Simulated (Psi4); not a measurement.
# SVWN5/6-31G(d) (spherical functions) run of C2H7AlO (SMILES C[CH2][AlH][OH])

Aim: the vertical ionisation energy of C2H7AlO at SVWN5/6-31G* (spherical functions), from 2 runs. 

The calculation is run with Psi4 1.11.

## (1) Starting point

The species is C2H7AlO (11 atoms), meant as a singlet with charge 0. As SMILES, `C[CH2][AlH][OH]`. The coordinates come from a PBE0-D4/def2-TZVP relaxation. This is one conformer, not always the lowest.

Bond lengths: C1–C2 1.529 Å, C2–Al3 1.957 Å, Al3–O4 1.701 Å, C1–H5 1.094 Å, C1–H6 1.094 Å, C1–H7 1.094 Å, C2–H8 1.098 Å, C2–H9 1.098 Å, Al3–H10 1.582 Å, O4–H11 0.956 Å. Some angles: C1–C2–Al3 116.3°, C2–Al3–O4 121.1°, C1–C2–H8 110.2°, C1–C2–H9 110.2°, Al3–C2–H8 107.6°, Al3–C2–H9 107.6°, C2–C1–H5 111.7°, C2–C1–H6 112.3°, C2–C1–H7 111.7°, C2–Al3–H10 123.9°.

## (2) Energy and forces at SVWN5/6-31G(d) (spherical functions)

input.in reads:

```
memory 2200 MB

molecule m {
  C     -1.111600     0.829400     0.106400
  C      0.175900     0.388000     0.802000
  Al     1.254500    -0.947900    -0.137800
  O      0.762600    -1.576800    -1.639300
  H     -1.791000    -0.011900    -0.058700
  H     -1.662600     1.575000     0.687600
  H     -0.910600     1.273300    -0.872900
  H     -0.049300    -0.010000     1.800700
  H      0.818800     1.256800     0.997900
  H      2.622300    -1.522700     0.412400
  H     -0.043800    -1.310100    -2.077800
  units angstrom
  symmetry c1
}

set globals {
  basis                6-31G*
  reference            rks
  puream               true
  e_convergence        1e-09
  d_convergence        1e-08
  scf_type             pk
  dft_radial_points    99
  dft_spherical_points 590
}

result, w = gradient("scf", dft_functional={"name": "SVWN5", "x_functionals": {"LDA_X": {}}, "c_functionals": {"LDA_C_VWN": {}}}, return_wfn=True)
oeprop(w, "MAYER_INDICES", "DIPOLE", "MULLIKEN_CHARGES", title="SCF")
print_variables()
```

Launch:

```console
$ psi4 -n 1 input.in input.out
```

input.out:

```text
Psi4 1.11 release

gradient() will perform analytic gradient computation.

   => Loading Basis Set <=

    Name: 6-31G*
    Role: ORBITAL
    Keyword: BASIS

         ---------------------------------------------------------
                                   SCF
                              RKS Reference
                        1 Threads,   2098 MiB Core
         ---------------------------------------------------------

  ==> Geometry <==

    Molecular point group: c1
    Full point group: C1

    Geometry (in Angstrom), charge = 0, multiplicity = 1:

       Center              X                  Y                   Z               Mass
    ------------   -----------------  -----------------  -----------------  -----------------
         C           -1.568076421082     1.301195458363     0.351452823313    12.000000000000
         C           -0.280576421082     0.859795458363     1.047052823313    12.000000000000
         AL           0.798023578918    -0.476104541637     0.107252823313    26.981538530000
         O            0.306123578918    -1.105004541637    -1.394247176687    15.994914619570
         H           -2.247476421082     0.459895458363     0.186352823313     1.007825032230
         H           -2.119076421082     2.046795458363     0.932652823313     1.007825032230
         H           -1.367076421082     1.745095458363    -0.627847176687     1.007825032230
         H           -0.505776421082     0.461795458363     2.045752823313     1.007825032230
         H            0.362323578918     1.728595458363     1.242952823313     1.007825032230
         H            2.165823578918    -1.050904541637     0.657452823313     1.007825032230
         H           -0.500276421082    -0.838304541637    -1.832747176687     1.007825032230

  Running in c1 symmetry.

  Rotational constants: A =      0.33994  B =      0.11722  C =      0.09002 [cm^-1]
  Rotational constants: A =  10191.22948  B =   3514.05934  C =   2698.73690 [MHz]
  Nuclear repulsion =  154.697806134129877

  Charge       = 0
  Multiplicity = 1
  Electrons    = 40
  Nalpha       = 20
  Nbeta        = 20

  ==> Algorithm <==

  SCF Algorithm Type is PK.
  DIIS enabled.
  MOM disabled.
  Fractional occupation disabled.
  Guess Type is SAD.
  Energy threshold   = 1.00e-09
  Density threshold  = 1.00e-08
  Integral threshold = 1.00e-12

  ==> Primary Basis <==

  Basis Set: 6-31G*
    Blend: 6-31G*
    Number of shells: 40
    Number of basis functions: 74
    Number of Cartesian functions: 78
    Spherical Harmonics?: true
    Max angular momentum: 2

  ==> DFT Potential <==

   => LibXC <=

    Version 7.1.2

   => Composite Functional: SVWN5 <=

    Slater exchange
    Vosko, Wilk & Nusair (VWN5)

    Deriv               =              1
    GGA                 =          FALSE
    Meta                =          FALSE

    Exchange Hybrid     =          FALSE
    MP2 Hybrid          =          FALSE

   => Exchange Functionals <=

    1.0000         XC_LDA_X

   => Correlation Functionals <=

    1.0000     XC_LDA_C_VWN

   => LibXC Density Thresholds  <==

    XC_LDA_C_VWN:  1.00E-15
    XC_LDA_X:  1.00E-15

   => Molecular Quadrature <=

    Radial Scheme          =       TREUTLER
    Pruning Scheme         =           NONE
    Nuclear Scheme         =       TREUTLER

    Blocking Scheme        =         OCTREE
    BS radius alpha        =              1
    Pruning alpha          =              1
    Radial Points          =             99
    Spherical Points       =            590
    Total Points           =         607089
    Total Blocks           =           4272
    Max Points             =            256
    Max Functions          =             72
    Weights Tolerance      =       1.00E-15

  ==> Integral Setup <==

  Using in-core PK algorithm.
   Calculation information:
      Number of atoms:                  11
      Number of AO shells:              40
      Number of primitives:            100
      Number of atomic orbitals:        78
      Number of basis functions:        74

      Integral cutoff                 1.00e-12
      Number of threads:                 1

  Performing in-core PK
  Using 7703400 doubles for integral storage.
  We computed 309567 shell quartets total.
  Whereas there are 336610 unique shell quartets.

  ==> DiskJK: Disk-Based J/K Matrices <==

    J tasked:                  Yes
    K tasked:                   No
    wK tasked:                  No
    Memory [MiB]:             1305
    Schwarz Cutoff:          1E-12

  Cached 100.0% of DFT collocation blocks in 0.262 [GiB].

  Minimum eigenvalue in the overlap matrix is 8.1734657407E-03.
  Reciprocal condition number of the overlap matrix is 1.5382801094E-03.
    Using symmetric orthogonalization.

  ==> Pre-Iterations <==

  SCF Guess: Superposition of Atomic Densities via on-the-fly atomic UHF (no occupation information).

   -------------------------
    Irrep   Nso     Nmo
   -------------------------
     A         74      74
   -------------------------
    Total      74      74
   -------------------------

  ==> Iterations <==

                        Total Energy        Delta E     RMS |[F,P]|

   @RKS iter SAD:  -395.01999578291628   -3.95020e+02   0.00000e+00
   @RKS iter   1:  -395.05231352222512   -3.23177e-02   1.59465e-02 ADIIS/DIIS
   @RKS iter   2:  -392.70871803620264    2.34360e+00   3.12028e-02 ADIIS/DIIS
   @RKS iter   3:  -395.61072892270749   -2.90201e+00   5.95099e-03 ADIIS/DIIS
   @RKS iter   4:  -395.68256923315806   -7.18403e-02   3.67749e-03 ADIIS/DIIS
   @RKS iter   5:  -395.71667217239980   -3.41029e-02   5.94852e-04 ADIIS/DIIS
   @RKS iter   6:  -395.71795887338703   -1.28670e-03   1.87601e-04 ADIIS/DIIS
   @RKS iter   7:  -395.71804156400003   -8.26906e-05   7.36214e-05 DIIS
   @RKS iter   8:  -395.71805510905671   -1.35451e-05   5.98578e-06 DIIS
   @RKS iter   9:  -395.71805520689429   -9.78376e-08   1.13814e-06 DIIS
   @RKS iter  10:  -395.71805521049089   -3.59660e-09   2.99995e-07 DIIS
   @RKS iter  11:  -395.71805521072991   -2.39027e-10   6.13642e-08 DIIS
   @RKS iter  12:  -395.71805521074242   -1.25056e-11   6.50424e-09 DIIS
  Energy and wave function converged.

  ==> Post-Iterations <==

   Electrons on quadrature grid:
      Ntotal   =   39.9999902270 ; deviation = -9.773e-06

    Orbital Energies [Eh]
    ---------------------

    Doubly Occupied:

       1A    -55.079684     2A    -18.590702     3A     -9.765659
       4A     -9.755030     5A     -3.879795     6A     -2.514870
       7A     -2.508530     8A     -2.506268     9A     -0.872945
      10A     -0.671861    11A     -0.542192    12A     -0.445535
      13A     -0.389838    14A     -0.375145    15A     -0.332748
      16A     -0.301910    17A     -0.300046    18A     -0.278287
      19A     -0.267255    20A     -0.222486

    Virtual:

      21A     -0.044045    22A     -0.015032    23A      0.025705
      24A      0.075658    25A      0.099570    26A      0.106989
      27A      0.112277    28A      0.138028    29A      0.145424
      30A      0.161859    31A      0.188844    32A      0.200683
      33A      0.202246    34A      0.275897    35A      0.300071
      36A      0.413417    37A      0.468591    38A      0.490172
      39A      0.500420    40A      0.530395    41A      0.545599
      42A      0.631248    43A      0.659685    44A      0.706343
      45A      0.738449    46A      0.787953    47A      0.834737
      48A      0.856371    49A      0.872086    50A      0.882220
      51A      0.909933    52A      0.918785    53A      0.945508
      54A      0.968278    55A      1.058309    56A      1.112061
      57A      1.163356    58A      1.416865    59A      1.469482
      60A      1.508293    61A      1.520514    62A      1.702305
      63A      1.787795    64A      1.861735    65A      1.869702
      66A      1.927716    67A      1.937090    68A      2.134683
      69A      2.215327    70A      2.257909    71A      2.276685
      72A      2.385364    73A      2.416252    74A      2.540343

    Final Occupation by Irrep:
              A
    DOCC [    20 ]
    NA   [    20 ]
    NB   [    20 ]

  @RKS Final Energy:  -395.71805521074242

   => Energetics <=

    Nuclear Repulsion Energy =            154.6978061341298769
    One-Electron Energy =                -855.4801842515246335
    Two-Electron Energy =                 343.4181292687187579
    DFT Exchange-Correlation Energy =     -38.3538063620664431
    Empirical Dispersion Energy =           0.0000000000000000
    VV10 Nonlocal Energy =                  0.0000000000000000
    Total Energy =                       -395.7180552107424205

Computation Completed

Properties will be evaluated at   0.000000,   0.000000,   0.000000 [a0]

Properties computed using the SCF density matrix

 Multipole Moments:

 ------------------------------------------------------------------------------------
     Multipole            Electronic (a.u.)      Nuclear  (a.u.)        Total (a.u.)
 ------------------------------------------------------------------------------------

 L = 1.  Multiply by 2.5417464519 to convert [e a0] to [Debye]
 Dipole X            :          4.0343709           -4.6868172           -0.6524463
 Dipole Y            :         -4.2122542            4.7045078            0.4922537
 Dipole Z            :         -2.2573484            2.3355370            0.0781885
 Magnitude           :                                                    0.8210440

 ------------------------------------------------------------------------------------

	total time  =          8 seconds =       0.13 minutes

         ------------------------------------------------------------
                                   SCF GRAD
         ------------------------------------------------------------

  ==> Geometry <==

    Molecular point group: c1
    Full point group: C1

    Geometry (in Angstrom), charge = 0, multiplicity = 1:

       Center              X                  Y                   Z               Mass
    ------------   -----------------  -----------------  -----------------  -----------------
         C           -1.568076421082     1.301195458363     0.351452823313    12.000000000000
         C           -0.280576421082     0.859795458363     1.047052823313    12.000000000000
         AL           0.798023578918    -0.476104541637     0.107252823313    26.981538530000
         O            0.306123578918    -1.105004541637    -1.394247176687    15.994914619570
         H           -2.247476421082     0.459895458363     0.186352823313     1.007825032230
         H           -2.119076421082     2.046795458363     0.932652823313     1.007825032230
         H           -1.367076421082     1.745095458363    -0.627847176687     1.007825032230
         H           -0.505776421082     0.461795458363     2.045752823313     1.007825032230
         H            0.362323578918     1.728595458363     1.242952823313     1.007825032230
         H            2.165823578918    -1.050904541637     0.657452823313     1.007825032230
         H           -0.500276421082    -0.838304541637    -1.832747176687     1.007825032230

  Nuclear repulsion =  154.697806134129877

  ==> Basis Set <==

  Basis Set: 6-31G*
    Blend: 6-31G*
    Number of shells: 40
    Number of basis functions: 74
    Number of Cartesian functions: 78
    Spherical Harmonics?: true
    Max angular momentum: 2

  ==> DirectJKGrad: Integral-Direct SCF Gradients <==

    Gradient:                    1
    J tasked:                  Yes
    K tasked:                   No
    wK tasked:                  No
    Integrals threads:           1
    Schwarz Cutoff:          1E-12

  ==> DFT Potential <==

   => LibXC <=

    Version 7.1.2

   => Composite Functional: SVWN5 <=

    Slater exchange
    Vosko, Wilk & Nusair (VWN5)

    Deriv               =              1
    GGA                 =          FALSE
    Meta                =          FALSE

    Exchange Hybrid     =          FALSE
    MP2 Hybrid          =          FALSE

   => Exchange Functionals <=

    1.0000         XC_LDA_X

   => Correlation Functionals <=

    1.0000     XC_LDA_C_VWN

   => LibXC Density Thresholds  <==

    XC_LDA_C_VWN:  1.00E-15
    XC_LDA_X:  1.00E-15

   => Molecular Quadrature <=

    Radial Scheme          =       TREUTLER
    Pruning Scheme         =           NONE
    Nuclear Scheme         =       TREUTLER

    Blocking Scheme        =         OCTREE
    BS radius alpha        =              1
    Pruning alpha          =              1
    Radial Points          =             99
    Spherical Points       =            590
    Total Points           =         607089
    Total Blocks           =           4272
    Max Points             =            256
    Max Functions          =             72
    Weights Tolerance      =       1.00E-15

  -Total Gradient:
     Atom            X                  Y                   Z
    ------   -----------------  -----------------  -----------------
       1       -0.010162643106     0.004282010752    -0.004333030859
       2        0.005222505048     0.001728104316     0.008388572921
       3        0.004111041075    -0.005821829590    -0.004590686733
       4       -0.014764803123     0.008604316245    -0.002250217140
       5        0.005208211677     0.006176752220     0.001185266756
       6        0.004246449034    -0.005682867327    -0.004384344896
       7       -0.001392227381    -0.003451726008     0.007300534198
       8        0.001297946823     0.003199658843    -0.006741783953
       9       -0.004844134488    -0.005695132748    -0.001059280706
      10       -0.004220554222     0.002426362426    -0.000733822002
      11        0.015306051860    -0.005761225276     0.007233277812

	total time  =          2 seconds =       0.03 minutes

Properties will be evaluated at   0.000000,   0.000000,   0.000000 [a0]

Properties computed using the SCF density matrix

 Multipole Moments:

 ------------------------------------------------------------------------------------
     Multipole            Electronic (a.u.)      Nuclear  (a.u.)        Total (a.u.)
 ------------------------------------------------------------------------------------

 L = 1.  Multiply by 2.5417464519 to convert [e a0] to [Debye]
 Dipole X            :          4.0343709           -4.6868172           -0.6524463
 Dipole Y            :         -4.2122542            4.7045078            0.4922537
 Dipole Z            :         -2.2573484            2.3355370            0.0781885
 Magnitude           :                                                    0.8210440

 ------------------------------------------------------------------------------------
  Mulliken Charges: (a.u.)
   Center  Symbol    Alpha    Beta     Spin     Total
       1     C     3.26838  3.26838  0.00000 -0.53676
       2     C     3.26599  3.26599  0.00000 -0.53198
       3    AL     6.25311  6.25311  0.00000  0.49378
       4     O     4.34417  4.34417  0.00000 -0.68835
       5     H     0.41232  0.41232  0.00000  0.17537
       6     H     0.41099  0.41099  0.00000  0.17803
       7     H     0.41217  0.41217  0.00000  0.17567
       8     H     0.40778  0.40778  0.00000  0.18443
       9     H     0.40774  0.40774  0.00000  0.18453
      10     H     0.52979  0.52979  0.00000 -0.05957
      11     H     0.28757  0.28757  0.00000  0.42486

   Total alpha = 20.00000, Total beta = 20.00000, Total charge =  0.00000

  Mayer Bond Indices:

  Irrep: 1 Size: 11 x 11

                 1                   2                   3                   4                   5

    1     0.00000000000000     1.02557013116102     0.02991843721858     0.00403609932967     0.94074925009616
    2     1.02557013116102     0.00000000000000     0.94092426907512     0.01635253848404    -0.00925966563167
    3     0.02991843721858     0.94092426907512     0.00000000000000     1.18745285738171     0.00294841342797
    4     0.00403609932967     0.01635253848404     1.18745285738171     0.00000000000000     0.00055433502358
    5     0.94074925009616    -0.00925966563167     0.00294841342797     0.00055433502358     0.00000000000000
    6     0.93899823489195    -0.00750789582087     0.01242352237210     0.00098428355599    -0.01178678135540
    7     0.94073919153018    -0.00924779312362     0.00295168932613     0.00049463927544    -0.01145073366936
    8    -0.00878014731689     0.91325112701480     0.01598927209040     0.00073377428355     0.00041908548816
    9    -0.00878556227591     0.91327879979709     0.01595596294057     0.00075422004435     0.00869813053104
   10     0.00449100065081     0.02881737562398     0.93414608168948     0.00533768130984     0.00016578406091
   11     0.00200601911746    -0.00139307829265     0.01942003355870     0.75361190120960     0.00045887912779

                 6                   7                   8                   9                  10

    1     0.93899823489195     0.94073919153018    -0.00878014731689    -0.00878556227591     0.00449100065081
    2    -0.00750789582087    -0.00924779312362     0.91325112701480     0.91327879979709     0.02881737562398
    3     0.01242352237210     0.00295168932613     0.01598927209040     0.01595596294057     0.93414608168948
    4     0.00098428355599     0.00049463927544     0.00073377428355     0.00075422004435     0.00533768130984
    5    -0.01178678135540    -0.01145073366936     0.00041908548816     0.00869813053104     0.00016578406091
    6     0.00000000000000    -0.01178354557658     0.00029856618266     0.00029461339879     0.00183281371396
    7    -0.01178354557658     0.00000000000000     0.00868627575097     0.00042011165214     0.00016222349095
    8     0.00029856618266     0.00868627575097     0.00000000000000    -0.01244807691793    -0.00002290851555
    9     0.00029461339879     0.00042011165214    -0.01244807691793     0.00000000000000    -0.00002410825583
   10     0.00183281371396     0.00016222349095    -0.00002290851555    -0.00002410825583     0.00000000000000
   11     0.00021166082950     0.00042138743517    -0.00016580198666    -0.00017169491048     0.00737622420774

                11

    1     0.00200601911746
    2    -0.00139307829265
    3     0.01942003355870
    4     0.75361190120960
    5     0.00045887912779
    6     0.00021166082950
    7     0.00042138743517
    8    -0.00016580198666
    9    -0.00017169491048
   10     0.00737622420774
   11     0.00000000000000

  Atomic Valences:

 #  #
 Irrep: 1
      1:    3.868942654403031
      2:    3.810785808287244
      3:    3.162130539080767
      4:    1.970312329897766
      5:    0.921496697099168
      6:    0.923965472192100
      7:    0.921393446091412
      8:    0.917961166073499
      9:    0.917972396003825
     10:    0.982282167976298
     11:    0.781775530296182

  Variable Map:
  ----------------------------------------------------------------------------
  "CURRENT ENERGY"              =>    -395.718055210742
  "CURRENT REFERENCE ENERGY"    =>    -395.718055210742
  "DD SOLVATION ENERGY"         =>       0.000000000000
  "DFT FUNCTIONAL TOTAL ENERGY" =>    -395.718055210742
  "DFT TOTAL ENERGY"            =>    -395.718055210742
  "DFT VV10 ENERGY"             =>       0.000000000000
  "DFT XC ENERGY"               =>     -38.353806362066
  "GRID ELECTRONS ALPHA"        =>      19.999995113514
  "GRID ELECTRONS BETA"         =>      19.999995113514
  "GRID ELECTRONS TOTAL"        =>      39.999990227028
  "NUCLEAR REPULSION ENERGY"    =>     154.697806134130
  "ONE-ELECTRON ENERGY"         =>    -855.480184251525
  "PCM POLARIZATION ENERGY"     =>       0.000000000000
  "PE ENERGY"                   =>       0.000000000000
  "SCF ITERATION ENERGY"        =>    -395.718055210742
  "SCF ITERATIONS"              =>      12.000000000000
  "SCF TOTAL ENERGY"            =>    -395.718055210742
  "TWO-ELECTRON ENERGY"         =>     343.418129268719
  "XC GRID RADIAL POINTS"       =>      99.000000000000
  "XC GRID SPHERICAL POINTS"    =>     590.000000000000
  "XC GRID TOTAL POINTS"        =>  607089.000000000000

  Array Variable Map:
  ----------------------------------------------------------------------------
  "CURRENT DIPOLE"              =>      -0.652446317605 ... 0.078188527923 1 by 3
  "CURRENT GRADIENT"            =>      -0.010162643106 ... 0.007233277812 11 by 3
  "DFT TOTAL GRADIENT"          =>      -0.010162643106 ... 0.007233277812 11 by 3
  "SCF DIPOLE"                  =>      -0.652446317605 ... 0.078188527923 1 by 3
  "SCF TOTAL ENERGIES"          =>    -395.019995782916 ... -395.718055210742 1 by 13
  "SCF TOTAL GRADIENT"          =>      -0.010162643106 ... 0.007233277812 11 by 3

    Psi4 run time: 0:00:10.08
```

Run time: 11 s. Hardware: 1 thread of AMD EPYC 9R45 (Zen 5), shared host; peak memory 0.58 GiB.

[end of part 1 of 2]
